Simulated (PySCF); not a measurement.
# 2,4-difluorotoluene (C₇H₆F₂): a tour of settings

Aim: see how 2,4-difluorotoluene (C₇H₆F₂) (`Cc1ccc(F)cc1F`) answers to the choice of functional, basis, grid and SCF options, and what happens with inputs that are wrong on purpose.

Programs: PySCF 2.14.0, with density-fitted response routines of our own. Each step states its level of theory. These are calculated values for one molecule in the gas phase, unless marked as measured. Atoms are numbered from 0 throughout.

### 1 Starting geometry

15 atoms, charge 0, multiplicity 1; geometry from: GFN2-xTB.

Bonds of the start (Å): C0–C1 1.50, C1–C2 1.39, C2–C3 1.38, C3–C4 1.38, C4–F5 1.35, C4–C6 1.38, C6–C7 1.38, C7–F8 1.35, C7–C1 1.39, C0–H9 1.09, C0–H10 1.09, C0–H11 1.09, C2–H12 1.08, C3–H13 1.08, C6–H14 1.08.

### 2 Ultraviolet spectrum: HCTH407/pcSseg-0

Job settings and geometry (Å):

```
{"job": {"kind": "uv", "xc": "HCTH407", "basis": "pcSseg-0", "nstates": 25, "ntriplets": 0, "tda": true}, "charge": 0, "multiplicity": 1}
C     -2.225049     0.014402    -0.133052
C     -0.732291    -0.027875    -0.040588
C     -0.026547    -1.216331     0.088417
C      1.355386    -1.234907     0.168714
C      2.042668    -0.036989     0.118463
F      3.387460    -0.042823     0.193789
C      1.387119     1.174626    -0.006899
C      0.008467     1.149836    -0.083768
F     -0.645897     2.323384    -0.205565
H     -2.530328     0.460987    -1.078601
H     -2.634994     0.631655     0.665175
H     -2.645448    -0.984494    -0.061456
H     -0.570807    -2.147637     0.127266
H      1.897247    -2.161309     0.269254
H      1.928600     2.105465    -0.043063
```

With the program's defaults for keys left out, this is: TDA HCTH407/pcSseg-0, vertical, gas phase, core orbitals frozen in the response.

The run is started by

```bash
$ OMP_NUM_THREADS=1 python probes_run.py task.json out
```

One launch serves the whole session: the jobs run in the order shown.

What it wrote:

```text
coarse grid: 13496 points
cycle   1  E = -468.8954759516  dE =  1.219e+00  |g| = 6.844e-01  |ddm| = 4.487e+00
cycle   2  E = -468.7224836836  dE =  1.730e-01  |g| = 1.187e+00  |ddm| = 2.125e+00
cycle   3  E = -468.9848285778  dE = -2.623e-01  |g| = 1.424e-01  |ddm| = 1.313e+00
cycle   4  E = -468.9897979794  dE = -4.969e-03  |g| = 5.563e-02  |ddm| = 2.431e-01
cycle   5  E = -468.9905903034  dE = -7.923e-04  |g| = 2.081e-02  |ddm| = 8.964e-02
cycle   6  E = -468.9907026969  dE = -1.124e-04  |g| = 5.197e-03  |ddm| = 3.383e-02
cycle   7  E = -468.9907090032  dE = -6.306e-06  |g| = 1.436e-03  |ddm| = 7.710e-03
final grid: 133896 points
cycle   8  E = -468.9036876930  dE = -2.236e-05  |g| = 1.797e-02  |ddm| = 4.872e-02
cycle   9  E = -468.9035572430  dE =  1.305e-04  |g| = 3.329e-02  |ddm| = 5.058e-02
cycle  10  E = -468.9037346881  dE = -1.774e-04  |g| = 1.659e-03  |ddm| = 3.637e-02
cycle  11  E = -468.9037353327  dE = -6.446e-07  |g| = 5.082e-04  |ddm| = 2.206e-03
cycle  12  E = -468.9037353893  dE = -5.658e-08  |g| = 1.047e-04  |ddm| = 6.058e-04
cycle  13  E = -468.9037353918  dE = -2.577e-09  |g| = 3.527e-05  |ddm| = 1.821e-04
cycle  14  E = -468.9037353922  dE = -3.646e-10  |g| = 1.290e-05  |ddm| = 6.712e-05
converged SCF energy = -468.9037353922

Static polarisability (au): isotropic 65.204, principal 33.780 73.847 87.985

Singlet excitations
state   eV       nm        f      main configurations
  1   5.2223    237.4   0.01544   H->L 0.64, H-1->L+1 0.36
  2   6.4611    191.9   0.04832   H->L+1 0.61, H-1->L 0.34
  3   7.2355    171.4   0.00049   H->L+2 0.98
  4   7.3279    169.2   0.41677   H-1->L 0.40, H->L+1 0.23, H-2->L 0.20
  5   7.5140    165.0   0.00003   H-3->L 0.81, H-4->L 0.18
  6   7.5926    163.3   0.00010   H-4->L 0.80, H-3->L 0.18
  7   7.7080    160.9   0.57888   H->L+3 0.35, H-1->L+1 0.35, H->L 0.18
  8   7.7115    160.8   0.32847   H->L+3 0.59, H-1->L+1 0.20, H->L 0.10
  9   7.7646    159.7   0.00322   H-3->L+1 0.69, H-1->L+2 0.29
 10   7.8002    159.0   0.00192   H-1->L+2 0.47, H-3->L+1 0.24, H-4->L+1 0.23
 11   7.8549    157.8   0.00134   H-4->L+1 0.75, H-1->L+2 0.17
 12   7.9597    155.8   0.07376   H-2->L+1 0.44, H-2->L 0.34
 13   8.0867    153.3   0.18431   H-2->L 0.32, H-2->L+1 0.31, H->L+5 0.15
 14   8.1918    151.4   0.00003   H-5->L 0.99
 15   8.2815    149.7   0.00014   H-1->L+3 1.00
 16   8.4433    146.8   0.00061   H->L+4 0.90, H-5->L+1 0.09
 17   8.5219    145.5   0.00307   H-5->L+1 0.90, H->L+4 0.09
 18   8.7983    140.9   0.00044   H-6->L 0.99
 19   9.0205    137.4   0.00206   H-1->L+4 0.77, H->L+6 0.22
 20   9.0523    137.0   0.00040   H->L+6 0.66, H-1->L+4 0.18, H-6->L+1 0.11
 21   9.0990    136.3   0.00029   H-6->L+1 0.88, H->L+6 0.09
 22   9.2476    134.1   0.11755   H-7->L 0.88
 23   9.2851    133.5   0.00583   H-8->L 0.94
 24   9.3459    132.7   0.04593   H->L+5 0.58, H->L+9 0.14, H-2->L+1 0.11
 25   9.4376    131.4   0.00407   H->L+7 0.93
```

Wall time 14 s (1 thread of Intel Xeon Platinum 8488C, shared host).

The orbitals next to the gap, with their largest atomic shares:

```csv
orbital,eV,atoms
HOMO−3,-8.96,"F5 57 %, C3 10 %, C4 8 %"
HOMO−2,-8.83,"F5 21 %, C2 20 %, C3 17 %"
HOMO−1,-6.88,"C6 38 %, C2 25 %, C3 11 %"
HOMO,-6.31,"C1 26 %, C3 19 %, C4 16 %"
LUMO,-1.51,"C2 34 %, C6 29 %, C7 14 %"
LUMO+1,-1.24,"C4 28 %, C1 25 %, C7 18 %"
LUMO+2,0.83,"H12 16 %, H13 13 %, C4 12 %"
```

With each of the 25 states as a Gaussian band of 0.4 eV half-width at 1/e, the curve within the window shown has maxima at 237 nm (ε 630), 161 nm (ε 49,000), 133 nm (ε 7,000) L/(mol cm). Beyond the last state computed it falls off for lack of states. The curve at chosen wavelengths:

```json
{"nm": "127", "ε (L/mol/cm)": "1939"}
{"nm": "133", "ε (L/mol/cm)": "6976"}
{"nm": "138", "ε (L/mol/cm)": "4013"}
{"nm": "144", "ε (L/mol/cm)": "2646"}
{"nm": "149", "ε (L/mol/cm)": "11307"}
{"nm": "155", "ε (L/mol/cm)": "34413"}
{"nm": "161", "ε (L/mol/cm)": "49049"}
{"nm": "166", "ε (L/mol/cm)": "41115"}
{"nm": "172", "ε (L/mol/cm)": "22378"}
{"nm": "177", "ε (L/mol/cm)": "10175"}
{"nm": "183", "ε (L/mol/cm)": "3547"}
{"nm": "189", "ε (L/mol/cm)": "2254"}
{"nm": "194", "ε (L/mol/cm)": "1941"}
{"nm": "200", "ε (L/mol/cm)": "1239"}
{"nm": "205", "ε (L/mol/cm)": "651"}
{"nm": "211", "ε (L/mol/cm)": "262"}
{"nm": "217", "ε (L/mol/cm)": "201"}
{"nm": "222", "ε (L/mol/cm)": "300"}
{"nm": "228", "ε (L/mol/cm)": "480"}
{"nm": "233", "ε (L/mol/cm)": "594"}
{"nm": "239", "ε (L/mol/cm)": "618"}
{"nm": "245", "ε (L/mol/cm)": "524"}
{"nm": "250", "ε (L/mol/cm)": "397"}
{"nm": "256", "ε (L/mol/cm)": "247"}
{"nm": "261", "ε (L/mol/cm)": "150"}
{"nm": "267", "ε (L/mol/cm)": "74"}
```

Ground-state properties from the same run:

```csv
property,computed
dipole moment (D),1.78
polarisability (Å³),9.66
HOMO–LUMO gap (eV),4.80
−ε(HOMO) (eV),6.31
```

### 3 Shielding tensors: PBE/pcSseg-1

Same as in step 2 but for these lines:

```diff
@@ -1,2 +1,2 @@
-{"job": {"kind": "uv", "xc": "HCTH407", "basis": "pcSseg-0", "nstates": 25, "ntriplets": 0, "tda": true}, "charge": 0, "multiplicity": 1}
+{"job": {"kind": "nmr", "xc": "PBE", "basis": "pcSseg-1", "pop": true, "scf": {"max_cycle": 8}}, "charge": 0, "multiplicity": 1}
 C     -2.225049     0.014402    -0.133052
```

Level: GIAO PBE/pcSseg-1 NMR shielding, non-relativistic, gas phase.

What it wrote:

```text
final grid: 133896 points
cycle   1  E = -469.3581756648  dE =  1.286e+00  |g| = 7.182e-01  |ddm| = 3.880e+00
cycle   2  E = -469.1994260475  dE =  1.587e-01  |g| = 1.144e+00  |ddm| = 1.736e+00
cycle   3  E = -469.4514159820  dE = -2.520e-01  |g| = 2.147e-01  |ddm| = 1.139e+00
cycle   4  E = -469.4631473286  dE = -1.173e-02  |g| = 6.810e-02  |ddm| = 2.792e-01
cycle   5  E = -469.4642712433  dE = -1.124e-03  |g| = 2.814e-02  |ddm| = 8.251e-02
cycle   6  E = -469.4644717225  dE = -2.005e-04  |g| = 4.275e-03  |ddm| = 3.265e-02
cycle   7  E = -469.4644741438  dE = -2.421e-06  |g| = 2.952e-03  |ddm| = 7.601e-03
cycle   8  E = -469.4644758980  dE = -1.754e-06  |g| = 4.142e-04  |ddm| = 3.091e-03
SCF not converged, last energy = -469.4644758980
```

It took 17 s on 1 thread of Intel Xeon Platinum 8488C, shared host; peak memory 0.62 GiB.

**What went wrong.** The cap of 8 cycles ended the SCF at a gradient of 4.1e-04. The remedy is to raise the cap. Numbers printed on the way are no properties of the molecule.

### 4 J couplings: PBE0/IGLO-II

Same as in step 3 but for these lines:

```diff
@@ -1,2 +1,2 @@
-{"job": {"kind": "nmr", "xc": "PBE", "basis": "pcSseg-1", "pop": true, "scf": {"max_cycle": 8}}, "charge": 0, "multiplicity": 1}
+{"job": {"kind": "j", "xc": "PBE0", "basis": "IGLO-II"}, "charge": 0, "multiplicity": 1}
 C     -2.225049     0.014402    -0.133052
```

Method: PBE0/IGLO-II indirect spin-spin coupling, non-relativistic, gas phase.

What it wrote:

```text
coarse grid: 13496 points
cycle   1  E = -469.5776600014  dE =  1.583e+00  |g| = 6.583e-01  |ddm| = 3.434e+00
cycle   2  E = -469.5257387464  dE =  5.192e-02  |g| = 8.833e-01  |ddm| = 9.419e-01
cycle   3  E = -469.6525908106  dE = -1.269e-01  |g| = 1.032e-01  |ddm| = 5.638e-01
cycle   4  E = -469.6545600517  dE = -1.969e-03  |g| = 4.727e-02  |ddm| = 1.080e-01
cycle   5  E = -469.6550886891  dE = -5.286e-04  |g| = 1.315e-02  |ddm| = 4.031e-02
cycle   6  E = -469.6551289053  dE = -4.022e-05  |g| = 3.370e-03  |ddm| = 1.155e-02
cycle   7  E = -469.6551313678  dE = -2.463e-06  |g| = 1.289e-03  |ddm| = 3.539e-03
final grid: 133896 points
cycle   8  E = -469.6545883721  dE = -1.012e-04  |g| = 8.742e-03  |ddm| = 3.770e-02
cycle   9  E = -469.6545756151  dE =  1.276e-05  |g| = 1.228e-02  |ddm| = 1.376e-02
cycle  10  E = -469.6546046906  dE = -2.908e-05  |g| = 1.532e-03  |ddm| = 8.985e-03
cycle  11  E = -469.6546050969  dE = -4.063e-07  |g| = 3.085e-04  |ddm| = 1.323e-03
cycle  12  E = -469.6546051119  dE = -1.503e-08  |g| = 1.771e-04  |ddm| = 3.243e-04
cycle  13  E = -469.6546051195  dE = -7.634e-09  |g| = 3.391e-05  |ddm| = 1.510e-04
cycle  14  E = -469.6546051198  dE = -2.750e-10  |g| = 8.816e-06  |ddm| = 2.940e-05
converged SCF energy = -469.6546051198

Indirect spin-spin couplings (Hz)
  i      j    bonds     total        FC       PSO       DSO        SD
  0 C    5 F    5     -0.281    -0.203     0.115    -0.241     0.049
  0 C    8 F    3      2.431     3.825    -1.476     0.073     0.009
  0 C    9 H    1    118.362   116.738     0.869     0.754         -
  0 C   10 H    1    118.564   116.948     0.860     0.756         -
  0 C   11 H    1    120.240   118.645     0.862     0.732         -
  0 C   12 H    3      5.353     5.435    -0.136     0.054         -
  0 C   14 H    4      0.796     0.823     0.308    -0.334         -
  1 C    5 F    4      6.212     1.648    -0.816    -0.260     5.640
  1 C    8 F    2     15.551    27.319   -15.785    -0.020     4.037
  1 C    9 H    2     -7.687    -7.715    -0.007     0.034         -
  1 C   10 H    2     -7.596    -7.615    -0.014     0.033         -
  1 C   11 H    2     -5.142    -4.953    -0.179    -0.009         -
  1 C   12 H    2     -0.714     0.504    -1.049    -0.169         -
  1 C   13 H    3      7.970     8.121     0.270    -0.421         -
  1 C   14 H    3      4.344     4.407     0.375    -0.438         -
  2 C    5 F    3      5.379     7.534     0.395    -0.325    -2.225
  2 C    8 F    3      2.840     3.992     1.084    -0.327    -1.908
  2 C    9 H    3      4.307     4.413     0.158    -0.264         -
  2 C   10 H    3      4.601     4.704     0.173    -0.276         -
  2 C   11 H    3      6.585     6.820    -0.407     0.171         -
  2 C   12 H    1    150.717   149.821    -0.108     1.004         -
  2 C   13 H    2     -1.512    -0.330    -0.889    -0.292         -
  2 C   14 H    4     -0.386    -0.334     0.364    -0.416         -
  3 C    5 F    2     19.650    30.804   -15.308    -0.111     4.265
  3 C    8 F    4      6.084     1.049    -0.269    -0.290     5.594
  3 C    9 H    4     -1.369    -1.312     0.201    -0.259         -
  3 C   10 H    4     -1.224    -1.166     0.205    -0.263         -
  3 C   11 H    4      0.181     0.210     0.163    -0.193         -
  3 C   12 H    2     -0.278     0.886    -0.908    -0.255         -
  3 C   13 H    1    151.691   150.574     0.080     1.038         -
  3 C   14 H    3      4.551     4.620     0.420    -0.488         -
  4 C    5 F    1   -328.976  -326.847    -7.183     0.947     4.106
  4 C    8 F    3      6.668     9.261     0.538    -0.245    -2.886
  4 C    9 H    5      1.845     1.891     0.133    -0.179         -
  4 C   10 H    5      1.745     1.791     0.136    -0.182         -
  4 C   12 H    3     12.811    12.898     0.302    -0.388         -
  4 C   13 H    2     -6.264    -5.139    -0.974    -0.151         -
  4 C   14 H    2     -7.214    -6.144    -0.924    -0.146         -
  5 F    6 C    2     23.062    33.868   -14.965    -0.076     4.236
  5 F    7 C    3      6.440     9.446     0.234    -0.246    -2.995
  5 F    8 F    4      3.299    -2.030     7.940    -0.980    -1.631
  5 F    9 H    6      2.211     2.442     0.664    -0.849    -0.046
  5 F   10 H    6      2.080     2.317     0.670    -0.855    -0.053
  5 F   11 H    6     -0.200     0.030     0.669    -0.863    -0.036
  5 F   12 H    4      5.342     5.570     1.278    -1.341    -0.165
  5 F   13 H    3      6.608    10.002    -2.534    -0.054    -0.805
  5 F   14 H    3      7.148    10.490    -2.554    -0.014    -0.774
  6 C    8 F    2     23.382    34.256   -15.206    -0.053     4.385
  6 C    9 H    4     -1.755    -1.734     0.213    -0.234         -
  6 C   10 H    4     -1.674    -1.654     0.215    -0.235         -
  6 C   11 H    4      0.381     0.406     0.292    -0.317         -
  6 C   12 H    4     -1.617    -1.496     0.287    -0.408         -
  6 C   13 H    3      4.775     4.844     0.414    -0.484         -
  6 C   14 H    1    152.929   151.777     0.010     1.141         -
  7 C    8 F    1   -327.518  -324.317    -8.151     1.003     3.947
  7 C    9 H    3      3.443     3.614    -0.242     0.071         -
  7 C   10 H    3      3.489     3.668    -0.259     0.081         -
  7 C   11 H    3      6.444     6.430     0.368    -0.354         -
  7 C   12 H    3     11.752    11.846     0.291    -0.386         -
  7 C   13 H    4     -1.800    -1.780     0.314    -0.335         -
  7 C   14 H    2     -7.322    -6.217    -0.979    -0.126         -
  8 F    9 H    4      2.216     2.781    -0.957     0.587    -0.195
  8 F   10 H    4      2.348     2.918    -1.041     0.665    -0.194
  8 F   11 H    4      4.148     4.704     0.942    -1.366    -0.132
  8 F   12 H    4      7.467     7.813     1.278    -1.440    -0.185
  8 F   13 H    5     -1.635    -1.106     0.933    -1.407    -0.055
  8 F   14 H    3      8.207    11.685    -2.767     0.083    -0.794
  9 H   10 H    2    -18.008   -18.036     2.248    -2.220         -
  9 H   11 H    2    -13.797   -13.771     2.442    -2.468         -
  9 H   12 H    4     -1.475    -1.360     0.840    -0.956         -
  9 H   13 H    5      0.615     0.728     1.025    -1.138         -
  9 H   14 H    5      0.474     0.593     0.931    -1.050         -
 10 H   11 H    2    -13.654   -13.628     2.445    -2.471         -
 10 H   12 H    4     -1.398    -1.282     0.891    -1.007         -
 10 H   13 H    5      0.589     0.702     1.038    -1.151         -
 10 H   14 H    5      0.450     0.569     0.929    -1.048         -
 11 H   12 H    4     -0.205    -0.352    -1.699     1.846         -
 11 H   14 H    5      0.439     0.565     1.263    -1.389         -
 12 H   13 H    3      8.420     8.669    -0.005    -0.244         -
 12 H   14 H    5      0.351     0.534     1.660    -1.843         -
 13 H   14 H    4      1.539     1.733     1.762    -1.956         -
```

Run time: 45 s. Hardware: 1 thread of Intel Xeon Platinum 8488C, shared host; peak memory 0.94 GiB.

A choice of the couplings up to four bonds, sorted by the number of bonds, with means over like pairs; isotopes 13C, 19F, 1H:

```
   pair  bonds  J (Hz)  Fermi contact (Hz)  dihedral (°)
  C4–F5      1  -329.0              -326.8             –
  C7–F8      1  -327.5              -324.3             –
 C6–H14      1   152.9               151.8             –
 C3–H13      1   151.7               150.6             –
 C2–H12      1   150.7               149.8             –
  C0–H9      1   119.1               117.4             –
  C6–F8      2    23.4                34.3             –
  F5–C6      2    23.1                33.9             –
  C3–F5      2    19.6                30.8             –
  C1–F8      2    15.6                27.3             –
 H9–H10      2   -15.2               -15.1             –
 C7–H14      2    -7.3                -6.2             –
 C4–H14      2    -7.2                -6.1             –
  C1–H9      2    -6.8                -6.8             –
 C4–H13      2    -6.3                -5.1             –
 C4–H12      3    12.8                12.9          -180
 C7–H12      3    11.8                11.8           180
H12–H13      3     8.4                 8.7             0
 F8–H14      3     8.2                11.7             0
 C1–H13      3     8.0                 8.1           180
 F5–H14      3     7.1                10.5             0
  C4–F8      3     6.7                 9.3           180
 F5–H13      3     6.6                10.0             0
  F5–C7      3     6.4                 9.4           180
 F8–H12      4     7.5                 7.8             –
  C1–F5      4     6.2                 1.6             –
  C3–F8      4     6.1                 1.0             –
 F5–H12      4     5.3                 5.6             –
  F5–F8      4     3.3                -2.0             –
  F8–H9      4     2.9                 3.5             –
 C7–H13      4    -1.8                -1.8             –
 C6–H12      4    -1.6                -1.5             –
H13–H14      4     1.5                 1.7             –
```

The spin-dipole term was solved for some atoms only; pairs without it lack that part.

The response was solved for the nuclei of F, H alone, so couplings that need other nuclei can be missing.

(Continued in part 2 of 2.)
